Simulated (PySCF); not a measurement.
# C₅H₁₁B: a tour of settings, part 2 of 2

PySCF 2.14.0. Atoms count from 0. The steps go on from the part before.

## Step 5: Shielding tensors: B3LYP/pcSseg-1

Job settings and geometry (Å):

```
{"job": {"kind": "nmr", "xc": "B3LYP", "basis": "pcSseg-1", "pop": false, "scf": {"guess": "vsap", "conv": 1e-07}}, "charge": 0, "multiplicity": 1}
C      2.316407     0.406727    -0.285815
B      0.777077     0.144840    -0.123809
C     -0.348350     1.221449     0.146138
C     -1.668813     0.452148    -0.024055
C     -1.351682    -0.982317     0.402355
C      0.054714    -1.260698    -0.151778
H      2.554202     1.401789    -0.654498
H      2.807669    -0.321303    -0.927749
H      2.789053     0.316799     0.692992
H     -0.321797     2.121783    -0.468035
H     -0.262641     1.562878     1.182459
H     -2.488156     0.880439     0.554680
H     -1.959018     0.460724    -1.076991
H     -1.326404    -1.037910     1.492827
H     -2.098836    -1.692432     0.045570
H      0.547361    -2.075549     0.379049
H     -0.027785    -1.587338    -1.193250
```

Method: GIAO B3LYP/pcSseg-1 NMR shielding, non-relativistic, gas phase.

The program printed:

```text
final grid: 126344 points
cycle   1  E = -213.2467815496  dE =  6.476e+00  |g| = 4.989e+00  |ddm| = 2.576e+01
cycle   2  E = -195.3642315921  dE =  1.788e+01  |g| = 8.516e+00  |ddm| = 2.667e+01
cycle   3  E = -220.0184154760  dE = -2.465e+01  |g| = 2.899e+00  |ddm| = 7.182e+00
cycle   4  E = -221.7372474662  dE = -1.719e+00  |g| = 9.864e-01  |ddm| = 2.216e+00
cycle   5  E = -221.9867851179  dE = -2.495e-01  |g| = 2.014e-01  |ddm| = 7.157e-01
cycle   6  E = -221.9960972074  dE = -9.312e-03  |g| = 1.069e-01  |ddm| = 2.887e-01
cycle   7  E = -221.9989721199  dE = -2.875e-03  |g| = 2.117e-02  |ddm| = 1.057e-01
cycle   8  E = -221.9990915859  dE = -1.195e-04  |g| = 3.039e-03  |ddm| = 2.142e-02
cycle   9  E = -221.9990936202  dE = -2.034e-06  |g| = 1.165e-03  |ddm| = 3.813e-03
cycle  10  E = -221.9990939448  dE = -3.245e-07  |g| = 2.845e-04  |ddm| = 1.327e-03
cycle  11  E = -221.9990939652  dE = -2.041e-08  |g| = 3.644e-05  |ddm| = 3.024e-04
converged SCF energy = -221.9990939652

GIAO shielding tensors (ppm)
atom      isotropic    diamagn.    paramagn.     s11        s22        s33       span
  0 C      172.898     250.276     -77.379    152.443    178.560    187.691     35.248
  1 B        0.032     187.961    -187.928    -50.977    -49.922    100.996    151.973
  2 C      148.958     251.593    -102.635    141.035    142.327    163.512     22.477
  3 C      148.974     247.275     -98.300    124.215    156.007    166.702     42.487
  4 C      148.847     247.321     -98.474    124.275    155.902    166.364     42.090
  5 C      148.651     251.583    -102.933    137.567    144.215    164.170     26.604
  6 H       30.601      29.946       0.655     26.519     29.625     35.659      9.140
  7 H       30.638      29.854       0.784     26.693     29.658     35.562      8.869
  8 H       31.272      29.373       1.899     27.933     28.913     36.968      9.035
  9 H       30.209      31.317      -1.108     25.664     29.563     35.400      9.736
 10 H       30.889      31.450      -0.561     26.167     29.840     36.661     10.494
 11 H       29.736      29.967      -0.232     25.040     28.044     36.123     11.084
 12 H       30.389      31.318      -0.929     25.817     29.105     36.245     10.428
 13 H       30.469      31.424      -0.955     25.917     29.151     36.340     10.423
 14 H       29.725      29.946      -0.221     25.043     28.030     36.100     11.057
 15 H       30.200      31.416      -1.216     25.912     29.548     35.141      9.229
 16 H       30.940      31.382      -0.442     26.088     29.848     36.884     10.796
```

It took 14 s on 1 thread of Intel Xeon 6975P-C, shared host; peak memory 0.72 GiB.

Key values: δ C2 33.1, C3 33.0, C0 9.0, B1 97.2, H11 1.75, H9 1.27 ppm (means over like atoms).

## Step 6: Excited states and response: B97-D/cc-pVDZ

Settings changed since step 5:

```diff
@@ -1,2 +1,2 @@
-{"job": {"kind": "nmr", "xc": "B3LYP", "basis": "pcSseg-1", "pop": false, "scf": {"guess": "vsap", "conv": 1e-07}}, "charge": 0, "multiplicity": 1}
+{"job": {"kind": "uv", "xc": "B97-D", "basis": "cc-pVDZ", "nstates": 12, "ntriplets": 0, "tda": false, "scf": {"guess": "atom"}}, "charge": 0, "multiplicity": 1}
 C      2.316407     0.406727    -0.285815
```

With the program's defaults for keys left out, this is: TDDFT B97-D/cc-pVDZ, vertical, gas phase, core orbitals frozen in the response.

The program printed:

```text
final grid: 126344 points
cycle   1  E = -221.1962279965  dE =  1.558e+00  |g| = 1.522e+00  |ddm| = 9.702e+00
cycle   2  E = -220.2575793423  dE =  9.386e-01  |g| = 2.317e+00  |ddm| = 7.654e+00
cycle   3  E = -221.8237756862  dE = -1.566e+00  |g| = 2.493e-01  |ddm| = 4.820e+00
cycle   4  E = -221.8362408979  dE = -1.247e-02  |g| = 1.296e-01  |ddm| = 6.432e-01
cycle   5  E = -221.8405634591  dE = -4.323e-03  |g| = 2.273e-02  |ddm| = 2.446e-01
cycle   6  E = -221.8406895320  dE = -1.261e-04  |g| = 7.705e-03  |ddm| = 5.572e-02
cycle   7  E = -221.8407063957  dE = -1.686e-05  |g| = 1.942e-03  |ddm| = 1.844e-02
cycle   8  E = -221.8407075463  dE = -1.151e-06  |g| = 2.568e-04  |ddm| = 4.354e-03
cycle   9  E = -221.8407075604  dE = -1.409e-08  |g| = 1.401e-04  |ddm| = 6.724e-04
cycle  10  E = -221.8407075654  dE = -5.020e-09  |g| = 1.599e-05  |ddm| = 2.432e-04
cycle  11  E = -221.8407075655  dE = -7.543e-11  |g| = 3.356e-06  |ddm| = 3.748e-05
converged SCF energy = -221.8407075655

Static polarisability (au): isotropic 65.870, principal 55.919 66.869 74.823

Singlet excitations
state   eV       nm        f      main configurations
  1   5.5577    223.1   0.00034   H->L 0.99
  2   6.0290    205.6   0.00016   H-1->L 0.99
  3   6.4966    190.8   0.01723   H-2->L 0.98
  4   6.6400    186.7   0.00459   H-3->L 0.99
  5   6.8069    182.1   0.00592   H-4->L 0.99
  6   7.7663    159.6   0.02329   H->L+1 1.00
  7   7.8784    157.4   0.04842   H-5->L 0.98
  8   8.2418    150.4   0.00062   H-1->L+1 0.99
  9   8.3638    148.2   0.00419   H->L+2 0.99
 10   8.4711    146.4   0.00513   H-6->L 0.86
 11   8.5620    144.8   0.00464   H->L+3 0.94
 12   8.6804    142.8   0.00020   H-2->L+1 0.99
```

Wall time 17 s (1 thread of Intel Xeon 6975P-C, shared host); peak memory 0.5 GiB.

Frontier orbitals and where they lie:

```
orbital     eV                       atoms
 HOMO−3  -7.60   C4 30 %, C3 30 %, C5 10 %
 HOMO−2  -7.41  C4 21 %, C3 21 %, H13 12 %
 HOMO−1  -6.99   C0 28 %, B1 23 %, C2 12 %
   HOMO  -6.49   C5 25 %, C2 25 %, B1 24 %
   LUMO  -1.02     B1 66 %, C2 5 %, C5 5 %
 LUMO+1   1.21  H16 10 %, H10 10 %, H9 8 %
 LUMO+2   1.85   H7 17 %, H8 16 %, H6 14 %
```

With each of the 12 states as a Gaussian band of 0.4 eV half-width at 1/e, the curve within the window shown has maxima at 189 nm (ε 1,000), 158 nm (ε 2,900) L/(mol cm). Beyond the last state computed it falls off for lack of states. The curve at chosen wavelengths:

nm, ε (L/mol/cm) and a bar:
```
      138        126 #
      142        409 ####
      147        916 ##########
      151       1668 ##################
      156       2806 ##############################
      160       2731 #############################
      165       1490 ################
      169        660 #######
      174        358 ####
      178        509 #####
      183        841 #########
      187       1009 ###########
      192        953 ##########
      196        738 ########
      201        424 #####
      205        233 ##
      210         97 #
      214         48 
      219         25 
      223         18 
      228         14 
      232         11 
      237          7 
      241          5 
      246          3 
      250          1
```

Further results of this job:

```
           property  computed
  dipole moment (D)      0.29
polarisability (Å³)      9.76
 HOMO–LUMO gap (eV)      5.47
      −ε(HOMO) (eV)      6.49
```

## Step 7: Run by run: NMR shifts

Shifts (ppm), means over like atoms, with basis size and wall time:

```
           run    C2    C3   C0   H11    H9    H6    B1  functions  time
 PBE0/pcSseg-1  32.7  31.7  9.6  1.75  1.29  1.02  95.7        157  18 s
B3LYP/pcSseg-1  33.1  33.0  9.0  1.75  1.27  0.99  97.2        157  14 s
```

## Step 8: Outcome

This closing draws on all 2 parts.

| quantity | value |
| --- | --- |
| largest coupling of the table (PBE0/6-31G) | 1J(C,H) C3–H11, 146.9 Hz (mean over like pairs) |
| 13C shifts against TMS (PBE0/pcSseg-1, means over atoms taken as alike) | 32.7, 31.7, 9.6 ppm |
| 1H shifts against TMS (PBE0/pcSseg-1, means over atoms taken as alike) | 1.75, 1.29, 1.02 ppm |
| 11B shifts against BF3·OEt2 (PBE0/pcSseg-1) | 95.7 ppm |
| potential on the surface of density 0.002 e/bohr³, 1st and 99th percentile | -0.21 V and 0.87 V |
| lowest singlet (B97-D/cc-pVDZ) | 5.56 eV (223 nm), f = 0.000 |
| brightest single state of those computed | state 7, 7.88 eV, f = 0.048 |
| range of the shift of B1 | 95.7 to 97.2 ppm |
| property runs in this session | 5, of which 1 failed and 0 gave unsound results |

Single values in the summary come from the first sound run of each kind (PBE0/6-31G; PBE0/pcSseg-1; B97-D/cc-pVDZ), which need not be the best level. Of the pairs tabulated at PBE0/6-31G, C3–H11 (mean over like pairs) couples most strongly (146.9 Hz; Fermi contact 145.0 Hz). Couplings across rotatable bonds belong to this one conformer; where others are populated, the observed values are averages. At PBE0/pcSseg-1: The largest span, 152 ppm, is at B1, where the paramagnetic term is -182 ppm. At PBE0/pcSseg-1, counted by nearest atom on the grid, the HOMO lies on B1 24 %; C2, C5 about 19 % each, the LUMO on B1 56 %; H8, H10, H16 about 7 % each. The lowest singlet, at 5.56 eV, is HOMO→LUMO 0.99 and is dark; of the 12 states computed, the strongest absorption comes from state 7 at 7.88 eV. At B97-D/cc-pVDZ, states above −ε(HOMO) (6.49 eV) lie where TDDFT describes them poorly and they hang on the basis; the brightest is among them. The basis of B97-D/cc-pVDZ has no diffuse functions, so Rydberg states are missing and the high states are unreliable. Couplings from bases without tight functions are rough.
